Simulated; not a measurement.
# A Zn vacancy in spinel ZnGa2O4, 55 atoms, charge −2, part 2 of 2

PAW. The steps go on from the part before.

## Step 4: Nudged elastic band for the jump

Input file in.yaml:

```yaml
crystal:
  lattice:
    - [8.340016, 0.000000, 0.000000]
    - [0.000000, 8.340016, 0.000000]
    - [0.000000, 0.000000, 8.340016]
  atoms:
    - { symbol: Ga, position: [0.500318, 0.999959, 0.999840] }
    - { symbol: Ga, position: [0.750507, 0.250141, 0.003893] }
    - { symbol: Ga, position: [0.750514, 0.003966, 0.249994] }
    - { symbol: Ga, position: [0.999761, 0.499371, 0.003692] }
    - { symbol: Ga, position: [0.249968, 0.749610, 0.999854] }
    - { symbol: Ga, position: [0.999731, 0.003767, 0.499280] }
    - { symbol: Ga, position: [0.504154, 0.499346, 0.499301] }
    - { symbol: Ga, position: [0.245869, 0.249990, 0.499212] }
    - { symbol: Ga, position: [0.245918, 0.499328, 0.249888] }
    - { symbol: Ga, position: [0.504413, 0.250107, 0.250050] }
    - { symbol: Ga, position: [0.750334, 0.745494, 0.499238] }
    - { symbol: Ga, position: [0.249953, 0.999894, 0.749484] }
    - { symbol: Ga, position: [0.750400, 0.499338, 0.745395] }
    - { symbol: Ga, position: [0.999701, 0.745452, 0.249926] }
    - { symbol: Ga, position: [0.999725, 0.249968, 0.745412] }
    - { symbol: Ga, position: [0.500293, 0.749565, 0.749519] }
    - { symbol: O, position: [0.508611, 0.008227, 0.237171] }
    - { symbol: O, position: [0.732851, 0.232418, 0.232344] }
    - { symbol: O, position: [0.508637, 0.237280, 0.008135] }
    - { symbol: O, position: [0.737640, 0.008216, 0.008119] }
    - { symbol: O, position: [0.017344, 0.516887, 0.232187] }
    - { symbol: O, position: [0.241601, 0.741216, 0.237003] }
    - { symbol: O, position: [0.012547, 0.741255, 0.008041] }
    - { symbol: O, position: [0.241653, 0.512184, 0.008014] }
    - { symbol: O, position: [0.012531, 0.008088, 0.741161] }
    - { symbol: O, position: [0.241574, 0.237051, 0.741115] }
    - { symbol: O, position: [0.017306, 0.232262, 0.516839] }
    - { symbol: O, position: [0.241614, 0.008102, 0.512065] }
    - { symbol: O, position: [0.263726, 0.260190, 0.260100] }
    - { symbol: O, position: [0.486460, 0.489345, 0.260015] }
    - { symbol: O, position: [0.486432, 0.260068, 0.489288] }
    - { symbol: O, position: [0.263629, 0.489305, 0.489228] }
    - { symbol: O, position: [0.508490, 0.512155, 0.741172] }
    - { symbol: O, position: [0.737456, 0.741192, 0.741134] }
    - { symbol: O, position: [0.508475, 0.741266, 0.512095] }
    - { symbol: O, position: [0.732636, 0.516918, 0.516824] }
    - { symbol: O, position: [0.760579, 0.763293, 0.260097] }
    - { symbol: O, position: [0.989746, 0.986037, 0.259993] }
    - { symbol: O, position: [0.989688, 0.763221, 0.489232] }
    - { symbol: O, position: [0.760459, 0.986049, 0.489264] }
    - { symbol: O, position: [0.760601, 0.260202, 0.763220] }
    - { symbol: O, position: [0.989703, 0.489316, 0.763143] }
    - { symbol: O, position: [0.989755, 0.260086, 0.985965] }
    - { symbol: O, position: [0.760473, 0.489365, 0.985962] }
    - { symbol: O, position: [0.261238, 0.760867, 0.760783] }
    - { symbol: O, position: [0.489052, 0.988670, 0.760761] }
    - { symbol: O, position: [0.489049, 0.760844, 0.988591] }
    - { symbol: O, position: [0.261234, 0.988689, 0.988588] }
    - { symbol: Zn, position: [0.374934, 0.874575, 0.374468] }
    - { symbol: Zn, position: [0.374921, 0.374523, 0.874459] }
    - { symbol: Zn, position: [0.123623, 0.126481, 0.126408] }
    - { symbol: Zn, position: [0.874931, 0.874526, 0.874475] }
    - { symbol: Zn, position: [0.626838, 0.623228, 0.126375] }
    - { symbol: Zn, position: [0.626872, 0.126473, 0.623183] }
    - { symbol: Zn, position: [0.123717, 0.623332, 0.623234] }
  symmetry: { detect: false }
kpoints:
  mp_grid: { grid: [1, 1, 1], shift: [0.25, 0.25, 0.25] }
hamiltonian:
  xc: pbesol
total_charge: -2
scf:
  occupations: { method: fermi_dirac, width: 0.01 }
neb:
  images: 5
  f_tol: 0.06
  max_iterations: 90
  relax_end_points: true
  final_atoms:
    - { symbol: Ga, position: [0.500318, 0.999959, 0.999840] }
    - { symbol: Ga, position: [0.750507, 0.250141, 0.003893] }
    - { symbol: Ga, position: [0.750514, 0.003966, 0.249994] }
    - { symbol: Ga, position: [0.999761, 0.499371, 0.003692] }
    - { symbol: Ga, position: [0.249968, 0.749610, 0.999854] }
    - { symbol: Ga, position: [0.999731, 0.003767, 0.499280] }
    - { symbol: Ga, position: [0.504154, 0.499346, 0.499301] }
    - { symbol: Ga, position: [0.245869, 0.249990, 0.499212] }
    - { symbol: Ga, position: [0.245918, 0.499328, 0.249888] }
    - { symbol: Ga, position: [0.504413, 0.250107, 0.250050] }
    - { symbol: Ga, position: [0.750334, 0.745494, 0.499238] }
    - { symbol: Ga, position: [0.249953, 0.999894, 0.749484] }
    - { symbol: Ga, position: [0.750400, 0.499338, 0.745395] }
    - { symbol: Ga, position: [0.999701, 0.745452, 0.249926] }
    - { symbol: Ga, position: [0.999725, 0.249968, 0.745412] }
    - { symbol: Ga, position: [0.500293, 0.749565, 0.749519] }
    - { symbol: O, position: [0.508611, 0.008227, 0.237171] }
    - { symbol: O, position: [0.732851, 0.232418, 0.232344] }
    - { symbol: O, position: [0.508637, 0.237280, 0.008135] }
    - { symbol: O, position: [0.737640, 0.008216, 0.008119] }
    - { symbol: O, position: [0.017344, 0.516887, 0.232187] }
    - { symbol: O, position: [0.241601, 0.741216, 0.237003] }
    - { symbol: O, position: [0.012547, 0.741255, 0.008041] }
    - { symbol: O, position: [0.241653, 0.512184, 0.008014] }
    - { symbol: O, position: [0.012531, 0.008088, 0.741161] }
    - { symbol: O, position: [0.241574, 0.237051, 0.741115] }
    - { symbol: O, position: [0.017306, 0.232262, 0.516839] }
    - { symbol: O, position: [0.241614, 0.008102, 0.512065] }
    - { symbol: O, position: [0.263726, 0.260190, 0.260100] }
    - { symbol: O, position: [0.486460, 0.489345, 0.260015] }
    - { symbol: O, position: [0.486432, 0.260068, 0.489288] }
    - { symbol: O, position: [0.263629, 0.489305, 0.489228] }
    - { symbol: O, position: [0.508490, 0.512155, 0.741172] }
    - { symbol: O, position: [0.737456, 0.741192, 0.741134] }
    - { symbol: O, position: [0.508475, 0.741266, 0.512095] }
    - { symbol: O, position: [0.732636, 0.516918, 0.516824] }
    - { symbol: O, position: [0.760579, 0.763293, 0.260097] }
    - { symbol: O, position: [0.989746, 0.986037, 0.259993] }
    - { symbol: O, position: [0.989688, 0.763221, 0.489232] }
    - { symbol: O, position: [0.760459, 0.986049, 0.489264] }
    - { symbol: O, position: [0.760601, 0.260202, 0.763220] }
    - { symbol: O, position: [0.989703, 0.489316, 0.763143] }
    - { symbol: O, position: [0.989755, 0.260086, 0.985965] }
    - { symbol: O, position: [0.760473, 0.489365, 0.985962] }
    - { symbol: O, position: [0.261238, 0.760867, 0.760783] }
    - { symbol: O, position: [0.489052, 0.988670, 0.760761] }
    - { symbol: O, position: [0.489049, 0.760844, 0.988591] }
    - { symbol: O, position: [0.261234, 0.988689, 0.988588] }
    - { symbol: Zn, position: [0.374934, 0.874575, 0.374468] }
    - { symbol: Zn, position: [0.374921, 0.374523, 0.874459] }
    - { symbol: Zn, position: [0.123623, 0.126481, 0.126408] }
    - { symbol: Zn, position: [0.874931, 0.874526, 0.874475] }
    - { symbol: Zn, position: [0.626838, 0.623228, 0.126375] }
    - { symbol: Zn, position: [0.875000, 0.375000, 0.375000] }
    - { symbol: Zn, position: [0.123717, 0.623332, 0.623234] }
```

Run with:

```console
> dft run in.yaml --threads 8 --pin off --max-ram 118750MiB --runs-dir r --events-out ev --progress --plain --backend cuda --devices 0, --max-vram 170GiB
```

From the report of the run (the log itself wasn't saved):

| item | value |
| --- | --- |
| plane waves | 11363 |
| k points | 1 |
| bands | 298 |
| electrons | 486 |
| SCF iterations of the last step | 7 |
| free energy (eV) | -100803.5745 |
| E at zero smearing (eV) | -100803.5745 |
| Fermi energy (eV) | 9.705 |
| largest force (eV/Å) | 0.020 on atom 8 |

It took 18 s on 1 × NVIDIA GB200 with 8 threads of Arm Neoverse-V2, shared host; peak host memory 2.3 GiB.

Images of the final band:

```
image  path (Å)  energy (eV)  Zn54: x      y  z (Å)
    0      0.00        0.000    5.229  1.055  5.197
    1      0.59        0.432    5.557  1.383  4.867
    2      1.18        0.724    5.893  1.720  4.529
    3      1.77        0.689    6.230  2.057  4.193
    4      2.36        0.729    6.566  2.393  3.857
    5      3.00        0.470    6.928  2.755  3.493
    6      3.63        0.000    7.282  3.109  3.139
```

At the highest image the nearest atoms to Zn54 are O36 at 1.97 Å, O27 at 1.97 Å, O18 at 1.97 Å, O41 at 2.48 Å, O31 at 2.48 Å.

The barrier read from these images is 0.73 eV, at the single k point (¼, ¼, ¼) in a cell of 55 atoms.

## Step 5: HSE06 single point

Input file in.yaml:

```yaml
crystal:
  lattice:
    - [8.340016, 0.000000, 0.000000]
    - [0.000000, 8.340016, 0.000000]
    - [0.000000, 0.000000, 8.340016]
  atoms:
    - { symbol: Ga, position: [0.499927, 0.999543, 0.994805] }
    - { symbol: Ga, position: [0.749873, 0.249490, 0.994941] }
    - { symbol: Ga, position: [0.749648, 0.996662, 0.248958] }
    - { symbol: Ga, position: [0.000200, 0.499814, 0.004362] }
    - { symbol: Ga, position: [0.250066, 0.749682, 0.999620] }
    - { symbol: Ga, position: [0.000876, 0.996595, 0.500093] }
    - { symbol: Ga, position: [0.496981, 0.500490, 0.500094] }
    - { symbol: Ga, position: [0.254752, 0.249543, 0.499821] }
    - { symbol: Ga, position: [0.245198, 0.499803, 0.249417] }
    - { symbol: Ga, position: [0.497049, 0.249260, 0.248961] }
    - { symbol: Ga, position: [0.749926, 0.754369, 0.499821] }
    - { symbol: Ga, position: [0.255093, 0.999573, 0.749844] }
    - { symbol: Ga, position: [0.749567, 0.500390, 0.752665] }
    - { symbol: Ga, position: [0.000188, 0.744808, 0.249420] }
    - { symbol: Ga, position: [0.000775, 0.249178, 0.752667] }
    - { symbol: Ga, position: [0.499959, 0.754706, 0.749846] }
    - { symbol: O, position: [0.509350, 0.008964, 0.233415] }
    - { symbol: O, position: [0.734052, 0.233666, 0.239106] }
    - { symbol: O, position: [0.511684, 0.239554, 0.010301] }
    - { symbol: O, position: [0.739939, 0.011299, 0.010300] }
    - { symbol: O, position: [0.015572, 0.515184, 0.233933] }
    - { symbol: O, position: [0.241177, 0.740791, 0.238217] }
    - { symbol: O, position: [0.011256, 0.740842, 0.008423] }
    - { symbol: O, position: [0.241228, 0.510871, 0.008422] }
    - { symbol: O, position: [0.016349, 0.008953, 0.740374] }
    - { symbol: O, position: [0.239496, 0.239437, 0.737954] }
    - { symbol: O, position: [0.010672, 0.233709, 0.515608] }
    - { symbol: O, position: [0.239522, 0.011286, 0.509787] }
    - { symbol: O, position: [0.258937, 0.260181, 0.260343] }
    - { symbol: O, position: [0.483809, 0.491101, 0.258205] }
    - { symbol: O, position: [0.491102, 0.268296, 0.481178] }
    - { symbol: O, position: [0.258925, 0.489097, 0.489274] }
    - { symbol: O, position: [0.509340, 0.515964, 0.740375] }
    - { symbol: O, position: [0.739823, 0.739111, 0.737954] }
    - { symbol: O, position: [0.511671, 0.739137, 0.509787] }
    - { symbol: O, position: [0.734095, 0.510287, 0.515607] }
    - { symbol: O, position: [0.760567, 0.758551, 0.260343] }
    - { symbol: O, position: [0.991488, 0.983422, 0.258204] }
    - { symbol: O, position: [0.989482, 0.758539, 0.489274] }
    - { symbol: O, position: [0.768682, 0.990718, 0.481177] }
    - { symbol: O, position: [0.768637, 0.268251, 0.758533] }
    - { symbol: O, position: [0.991466, 0.491079, 0.765885] }
    - { symbol: O, position: [0.989403, 0.260028, 0.990686] }
    - { symbol: O, position: [0.760414, 0.489018, 0.990686] }
    - { symbol: O, position: [0.258923, 0.758537, 0.761162] }
    - { symbol: O, position: [0.483548, 0.983162, 0.766404] }
    - { symbol: O, position: [0.488774, 0.758470, 0.990900] }
    - { symbol: O, position: [0.258855, 0.988389, 0.990900] }
    - { symbol: Zn, position: [0.377197, 0.876811, 0.374038] }
    - { symbol: Zn, position: [0.377302, 0.374934, 0.872116] }
    - { symbol: Zn, position: [0.123136, 0.123436, 0.126874] }
    - { symbol: Zn, position: [0.875320, 0.876916, 0.872117] }
    - { symbol: Zn, position: [0.623820, 0.622750, 0.126873] }
    - { symbol: Zn, position: [0.787303, 0.286917, 0.462463] }
    - { symbol: Zn, position: [0.123205, 0.622819, 0.626238] }
  symmetry: { detect: false }
kpoints:
  mp_grid: { grid: [1, 1, 1], shift: [0.25, 0.25, 0.25] }
hamiltonian:
  xc: hse06
total_charge: -2
scf:
  occupations: { method: fermi_dirac, width: 0.01 }
output:
  forces: true
  eigenvalues: true
  populations: true
  charged_corrections: { epsilon: 10.4 }
  eigenstates: { kpoints: [[0.25, 0.25, 0.25]], e_range: [-6.0, 6.0], localisation: true }
```

Run with:

```console
> dft run in.yaml --threads 8 --pin off --max-ram 118750MiB --runs-dir r --events-out ev --progress --plain --backend cuda --devices 0, --max-vram 170GiB
```

From the report of the run (the log itself wasn't saved):

| item | value |
| --- | --- |
| plane waves | 11363 |
| k points | 1 |
| bands | 298 |
| electrons | 486 |
| SCF iterations | 17 |
| outer exchange loops | 2 |
| free energy (eV) | -101919.8830 |
| E at zero smearing (eV) | -101919.8830 |
| Fermi energy (eV) | 9.509 |
| largest force (eV/Å) | 0.347 on atom 46 |
| monopole term (eV) | 0.942 |

Wall time 11 s (1 × NVIDIA GB200 with 8 threads of Arm Neoverse-V2, shared host); peak host memory 2.7 GiB.

At the single k point (¼, ¼, ¼) the filled levels end at 6.809 eV and the empty ones begin at 12.209 eV, a spacing of 5.40 eV.

Frontier states and how far they spread:

```csv
level (eV),spin,filling,atoms sharing it,main element,its share,largest atom
-0.36,both,2.00,31.6,O,0.88,–
-0.34,both,2.00,6.8,O,0.90,O41 (0.34)
-0.34,both,2.00,22.5,O,0.88,O41 (0.12)
-0.28,both,2.00,29.9,O,0.88,–
-0.21,both,2.00,8.8,O,0.90,O21 (0.31)
-0.08,both,2.00,9.2,O,0.91,O31 (0.22)
0.00,both,2.00,6.9,O,0.92,O46 (0.34)
5.40,both,0.00,52.6,O,0.59,–
```

## Step 6: Outcome

What follows sums up all 2 parts.

| level | time | top filled to lowest empty (eV) |
| --- | --- | --- |
| PBEsol, relaxation | 2.8 s (GPU) | 3.48 |
| HSE06 | 11 s (GPU) | 5.33 |
| HSE06, at the band's top | 11 s (GPU) | 5.40 |

```
                   quantity                             value
                 relaxation  4 recorded steps, 1.33 eV gained
              largest shift     0.09 Å (O18 and others alike)
barrier forwards, backwards                     0.73, 0.73 eV
                       jump                      Zn by 3.56 Å
            band iterations                                 5
    top less start by HSE06                           0.72 eV
```

The relaxation lowers the energy by 1.33 eV; the largest shift is 0.09 Å (O18 and others alike). The PBEsol barrier is 0.73 eV forwards and 0.73 eV back, about 28 times kT at 300 K, without charge corrections. The cell's size and k points aren't converged for it. The top is a first-order saddle. On the same two geometries HSE06 gives 0.72 eV. At the same k points, PBEsol gives a spacing 1.85 eV smaller than the 5.33 eV of HSE06. In a defect cell this spacing can involve defect levels, so it need not be the gap.
